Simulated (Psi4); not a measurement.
**wB97X/6-31G(d) (spherical functions) run of Si2H4F2 (SMILES F[SiH2][SiH2]F)**

What is the vertical singlet–triplet gap of Si2H4F2 at wB97X/6-31G* (spherical functions)? 

The calculation is run with Psi4 1.11.

2 further runs of the same task are left out: 2 set aside as unsound or not needed.

**1. The structure to begin with**

Si2H4F2: 8 atoms, total charge 0, spin state singlet. SMILES: `F[SiH2][SiH2]F`. Geometry: relaxed at PBE0-D4/def2-TZVP. This is one conformer, not always the lowest.

Bond lengths: F1–Si2 1.605 Å, Si2–Si3 2.350 Å, Si3–F4 1.605 Å, Si2–H5 1.485 Å, Si2–H6 1.487 Å, Si3–H7 1.487 Å, Si3–H8 1.485 Å. Some angles: F1–Si2–Si3 110.4°, Si2–Si3–F4 110.4°, F1–Si2–H5 108.0°, F1–Si2–H6 108.1°, Si3–Si2–H5 111.7°, Si3–Si2–H6 109.2°, Si2–Si3–H7 109.2°, Si2–Si3–H8 111.7°, F4–Si3–H7 108.1°, F4–Si3–H8 108.0°.

**2. Energy and gradient at wB97X/6-31G(d) (spherical functions)**

f2h4si2.xyz

```xyz
8
F2H4Si2
F     -1.934800     1.205800    -0.274500
Si    -0.357800     1.128100     0.012400
Si     0.358600    -1.109600     0.044100
F      0.281000    -1.742000    -1.428800
H      0.340100     1.914200    -1.037000
H     -0.099800     1.743700     1.341600
H      1.774800    -1.164000     0.495400
H     -0.477100    -1.941900     0.946800
```

f2h4si2.py

```python
import psi4

psi4.set_memory('2200 MB')
psi4.set_num_threads(1)
psi4.set_output_file('psi4.out', False)

with open('f2h4si2.xyz') as f:
    atoms = ''.join(f.readlines()[2:])
molecule = psi4.geometry('0 1\n' + atoms + 'symmetry c1\nno_reorient\nno_com')

psi4.set_options({
    'basis': '6-31G*',
    'puream': True,
    'e_convergence': 1e-09,
    'd_convergence': 1e-08,
    'scf_type': 'pk',
    'dft_radial_points': 99,
    'dft_spherical_points': 590,
})

result, w = psi4.gradient("wb97x", molecule=molecule, return_wfn=True)
psi4.oeprop(w, "MAYER_INDICES", "WIBERG_LOWDIN_INDICES", "QUADRUPOLE", title="WB97X")
print('gradient / Eh bohr^-1')
print(result.np.round(6))
print(f'energy = {w.energy():.10f} Eh')
```

Command:

```bash
$ python f2h4si2.py
```

psi4.out:

```text
[...]
  Running in c1 symmetry.
[...]
  Nuclear repulsion =  221.605031983874795
[...]
  Multiplicity = 1
[...]
  Nalpha       = 25
  Nbeta        = 25
[...]
    Number of basis functions: 72
[...]
   @RKS iter   1:  -780.99061296658931   -7.96956e-01   6.58880e-03 DIIS/ADIIS
[...]
   @RKS iter  11:  -781.07464629064691   -1.59162e-12   2.60604e-09 DIIS
[...]
  @RKS Final Energy:  -781.07464629064691
   => Energetics <=
    Nuclear Repulsion Energy =            221.6050319838747953
    One-Electron Energy =               -1525.4097105177115736
    Two-Electron Energy =                 570.4932660306461685
    DFT Exchange-Correlation Energy =     -47.7632337874563220
    Empirical Dispersion Energy =           0.0000000000000000
    VV10 Nonlocal Energy =                  0.0000000000000000
    Total Energy =                       -781.0746462906469105
[...]
  -Total Gradient:
     Atom            X                  Y                   Z
    ------   -----------------  -----------------  -----------------
       1        0.010757695630    -0.000111373839     0.001773885894
       2       -0.009063210893     0.003612033963    -0.001596973659
       3        0.000530285307    -0.006471182018    -0.007412974609
       4        0.000483902206     0.003868249398     0.010159545945
       5       -0.001259138758     0.000184966424    -0.000229476392
       6       -0.001146874612     0.000205982268    -0.000313859518
       7       -0.000116492869    -0.000630160939    -0.001029926176
       8       -0.000005661346    -0.000597750570    -0.001157999347
[...]
 Multipole Moments:
 ------------------------------------------------------------------------------------
     Multipole            Electronic (a.u.)      Nuclear  (a.u.)        Total (a.u.)
 ------------------------------------------------------------------------------------
 L = 1.  Multiply by 2.5417464519 to convert [e a0] to [Debye]
 Dipole X            :         25.6909130          -25.1994979            0.4914151
 Dipole Y            :          7.7516809           -7.5868724            0.1648085
 Dipole Z            :         24.6960318          -24.1731876            0.5228441
 Magnitude           :                                                    0.7362178
 L = 2.  Multiply by 1.3450342976 to convert [e a0^2] to [Debye ang]
 Quadrupole XX       :       -178.1977611          148.1902023          -30.0075588
 Quadrupole XY       :        134.5706670         -133.1516427            1.4190243
[...]
```

The script printed:

```text
gradient / Eh bohr^-1
[[ 1.0758e-02 -1.1100e-04  1.7740e-03]
 [-9.0630e-03  3.6120e-03 -1.5970e-03]
 [ 5.3000e-04 -6.4710e-03 -7.4130e-03]
 [ 4.8400e-04  3.8680e-03  1.0160e-02]
 [-1.2590e-03  1.8500e-04 -2.2900e-04]
 [-1.1470e-03  2.0600e-04 -3.1400e-04]
 [-1.1600e-04 -6.3000e-04 -1.0300e-03]
 [-6.0000e-06 -5.9800e-04 -1.1580e-03]]
energy = -781.0746462906 Eh
```

Wall time 20 s (1 thread of Intel Xeon 6975P-C (Granite Rapids), shared host); peak memory 1 GiB.

**3. The triplet**

f2h4si2.inp

```
memory 2.2 GB

molecule {
  0 3
  F     -1.934800     1.205800    -0.274500
  Si    -0.357800     1.128100     0.012400
  Si     0.358600    -1.109600     0.044100
  F      0.281000    -1.742000    -1.428800
  H      0.340100     1.914200    -1.037000
  H     -0.099800     1.743700     1.341600
  H      1.774800    -1.164000     0.495400
  H     -0.477100    -1.941900     0.946800
  units angstrom
  symmetry c1
}

set reference uks
set puream true
set e_convergence 1e-09
set d_convergence 1e-08
set scf_type pk
set dft_radial_points 99
set dft_spherical_points 590
set maxiter 100

e_tot, wfn = gradient("wb97x/6-31G*", return_wfn=True)
oeprop(wfn, "WIBERG_LOWDIN_INDICES", "LOWDIN_CHARGES", "QUADRUPOLE")
```

Command:

```bash
$ psi4 f2h4si2.inp f2h4si2.out -n 1
```

f2h4si2.out:

```text
[...]
  Running in c1 symmetry.
[...]
  Nuclear repulsion =  221.605031983874795
[...]
  Multiplicity = 3
[...]
  Nalpha       = 26
  Nbeta        = 24
[...]
    Number of basis functions: 72
[...]
   @UKS iter   1:  -780.76507881720170   -5.71422e-01   6.49563e-03 ADIIS/DIIS
[...]
   @UKS iter  15:  -780.85413300221717   -1.02318e-12   3.47941e-09 DIIS
[...]
   @S^2 Observed:                2.003292872E+00
[...]
  @UKS Final Energy:  -780.85413300221717
   => Energetics <=
    Nuclear Repulsion Energy =            221.6050319838747953
    One-Electron Energy =               -1524.1553326129733250
    Two-Electron Energy =                 569.3909953565776050
    DFT Exchange-Correlation Energy =     -47.6948277296963141
    Empirical Dispersion Energy =           0.0000000000000000
    VV10 Nonlocal Energy =                  0.0000000000000000
    Total Energy =                       -780.8541330022171678
[...]
  -Total Gradient:
     Atom            X                  Y                   Z
    ------   -----------------  -----------------  -----------------
       1        0.015367221310    -0.000516888261    -0.004804093101
       2       -0.009842332285    -0.015184481182    -0.000484670482
       3       -0.003944023464     0.010562849398    -0.014120091700
       4       -0.006375381119     0.003524833368     0.014350588986
       5       -0.009196506035     0.012032852316     0.002119374649
       6        0.013834491786     0.001233988808    -0.005389600903
       7       -0.006247887881     0.001306029584     0.013460383885
       8        0.006624722487    -0.012885112917    -0.004897507876
[...]
 Multipole Moments:
 ------------------------------------------------------------------------------------
     Multipole            Electronic (a.u.)      Nuclear  (a.u.)        Total (a.u.)
 ------------------------------------------------------------------------------------
 L = 1.  Multiply by 2.5417464519 to convert [e a0] to [Debye]
 Dipole X            :         -3.0187930            3.5828033            0.5640103
 Dipole Y            :         -1.0117757            1.2010570            0.1892813
 Dipole Z            :         -3.2103045            3.8103377            0.6000332
 Magnitude           :                                                    0.8449703
 L = 2.  Multiply by 1.3450342976 to convert [e a0^2] to [Debye ang]
 Quadrupole XX       :       -166.4341765          135.7466380          -30.6875385
 Quadrupole XY       :        137.8306556         -136.8892872            0.9413685
[...]
```

It took 24 s on 1 thread of Intel Xeon 6975P-C (Granite Rapids), shared host; peak memory 1 GiB.

**4. What came out**

At wB97X/6-31G* (spherical functions):

| quantity | value |
| --- | --- |
| singlet: total energy | -781.07465 Eh |
| singlet: dipole moment | 1.87 D |
| singlet: HOMO energy | -10.56 eV |
| singlet: LUMO energy | 1.60 eV |
| singlet: HOMO–LUMO gap | 12.17 eV |
| singlet: largest force on an atom | 0.561 eV/Å |
| triplet: total energy | -780.85413 Eh |
| triplet: dipole moment | 2.15 D |
| triplet: HOMO energy (highest over α and β) | -4.72 eV |
| triplet: LUMO energy (lowest over α and β) | -4.29 eV |
| triplet: ⟨S²⟩ | 2.003 |
| triplet: largest force on an atom | 0.931 eV/Å |
| vertical energy of the triplet above the singlet | 6.000 eV |

**Reading.** At this shape the triplet lies 6.00 eV (138 kcal/mol) above the singlet. The largest force (singlet) is 0.56 eV/Å: the shape isn't a stationary point for this species at this level.
